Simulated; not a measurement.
**C3H2ClF (SMILES FC1=CC1Cl): PBE0/def2-SVP**

What is the electronic atomisation energy of C3H2ClF at PBE0/def2-SVP? 

The results are computed with an electronic-structure code.

70 further runs of the same task are left out: 70 set aside as unsound or not needed. Runs told in other sessions of the task aren't counted.

### 1 The molecule

The species is C3H2ClF (7 atoms), meant as a singlet with charge 0. SMILES: `FC1=CC1Cl`. Geometry: relaxed at PBE0-D4/def2-TZVP.

Bond lengths: F1–C2 1.299 Å, C2–C3 1.288 Å, C2–C4 1.439 Å, C3–C4 1.503 Å, C4–Cl5 1.797 Å, C3–H6 1.075 Å, C4–H7 1.086 Å. Some angles: F1–C2–C3 149.0°, F1–C2–C4 144.3°, C3–C2–C4 66.6°, C2–C3–C4 61.5°, C2–C4–C3 51.9°, C2–C4–Cl5 120.4°, C3–C4–Cl5 119.9°, C2–C3–H6 154.3°, C4–C3–H6 144.1°, C2–C4–H7 124.6°.

### 2 The energy at PBE0/def2-SVP

Contents of job.yaml:

```yaml
crystal:
  periodic: [false, false, false]
  atoms:
    - {symbol: F, position_ang: [0.416000, -2.094500, -0.334400]}
    - {symbol: C, position_ang: [0.254800, -0.851400, 0.006900]}
    - {symbol: C, position_ang: [0.154700, 0.033300, 0.937200]}
    - {symbol: C, position_ang: [0.000700, 0.474100, -0.491600]}
    - {symbol: Cl, position_ang: [-1.623600, 0.912000, -1.122900]}
    - {symbol: H, position_ang: [0.123900, 0.365700, 1.959300]}
    - {symbol: H, position_ang: [0.734800, 1.092800, -1.000200]}
basis:
  gaussian: {orbitals: def2-SVP}
hamiltonian: {xc: pbe0}
accuracy: high
output: {orbitals: {seedname: orbitals}}
```

Launch:

```console
dft run job.yaml --threads 1 --pin off --max-ram 2610MiB --events-out events.jsonl --progress --plain --runs-dir runs
```

The log of the run:

```text
Warning: RAYON_NUM_THREADS=1 ignored (pool sized by the plan → 1); use --threads N
Functional definition: PBE0
  name "PBE0"
  parameter a = 0.25
  parameter kappa = 0.804
  parameter beta = 0.06672455060314922
  exchange = (1 - a)*pbe_x(kappa = kappa, mu = beta*pi^2/3) + a*exact_x
  correlation = pbe_c(beta = beta)
1846 factors; integrals over basis functions are off by at most 3.8e-9 eV
mean field evaluation 1: about -18358.1119 eV, gradient 3.6e1 eV
mean field evaluation 2: about -18356.8771 eV, gradient 4.2e1 eV
mean field evaluation 4: about -18361.1695 eV, gradient 2.1e0 eV
mean field evaluation 8: about -18361.4187 eV, gradient 5.0e-1 eV
mean field evaluation 16: about -18361.4192 eV, gradient 6.8e-5 eV
mean field -18361.41917694 eV, -674.7697089357 hartree, gradient 3.5e-8 eV, S^2 0.000000; 0 other end points of the search recorded, 0 dependent functions left out
reference -18361.41917860 eV, -674.7697089967 hartree; 23, 23 occupied and 61, 61 virtual orbitals, 1846 factors
Total energy: -18361.41917860 eV, -674.7697089967 hartree
```

It took 3.3 s on 1 thread of Intel Xeon 6975P-C (Granite Rapids), shared host; peak memory 0.28 GiB.

### 3 The C atom

Contents of run.yaml:

```yaml
crystal:
  periodic: [false, false, false]
  atoms:
    - {symbol: C, position_ang: [0.000000, 0.000000, 0.000000]}
basis:
  gaussian:
    orbitals: def2-SVP
magnetization:
  spin_polarized: true
  initial_magnetization: 2
hamiltonian:
  xc: pbe0
accuracy: high
```

Run the same way, it converges to -37.76066 Eh (log not shown).

### 4 The Cl atom at the same level

Contents of job.yaml:

```yaml
crystal:
  periodic: [false, false, false]
  atoms:
    - {symbol: Cl, position_ang: [0.000000, 0.000000, 0.000000]}
basis:
  gaussian:
    orbitals: def2-SVP
magnetization:
  spin_polarized: true
  initial_magnetization: 1
hamiltonian:
  xc: pbe0
accuracy: high
```

Run the same way, it converges to -459.83853 Eh (log not shown).

### 5 The F atom

Contents of job.yaml:

```yaml
crystal:
  periodic: [false, false, false]
  atoms:
    - {symbol: F, position_ang: [0.000000, 0.000000, 0.000000]}
basis:
  gaussian:
    orbitals: def2-SVP
accuracy: high
hamiltonian:
  xc: {name: PBE0}
magnetization:
  spin_polarized: true
  initial_magnetization: 1
```

Run the same way, it converges to -99.54906 Eh (log not shown).

### 6 The H atom at the same level

Contents of job.yaml:

```yaml
crystal:
  periodic: [false, false, false]
  atoms:
    - {symbol: H, position_ang: [0.000000, 0.000000, 0.000000]}
basis:
  gaussian: {orbitals: def2-SVP}
magnetization: {spin_polarized: true, initial_magnetization: 1}
hamiltonian: {xc: pbe0}
accuracy: high
```

Run the same way, it converges to -0.50029 Eh (log not shown).

### 7 Outcome

At PBE0/def2-SVP:

| quantity | value |
| --- | --- |
| molecule: total energy | -674.76971 Eh |
| molecule: HOMO energy | -7.98 eV |
| molecule: LUMO energy | 0.04 eV |
| molecule: HOMO–LUMO gap | 8.02 eV |
| C atom: total energy | -37.76066 Eh |
| C atom: ⟨S²⟩ | 2.002 |
| Cl atom: total energy | -459.83853 Eh |
| Cl atom: ⟨S²⟩ | 0.752 |
| F atom: total energy | -99.54906 Eh |
| F atom: ⟨S²⟩ | 0.751 |
| H atom: total energy | -0.50029 Eh |
| H atom: ⟨S²⟩ | 0.750 |
| electronic atomisation energy | 29.920 eV |

What this shows: Taking the molecule apart into free atoms costs 29.92 eV (2887 kJ/mol), before zero-point energy and without spin-orbit coupling.
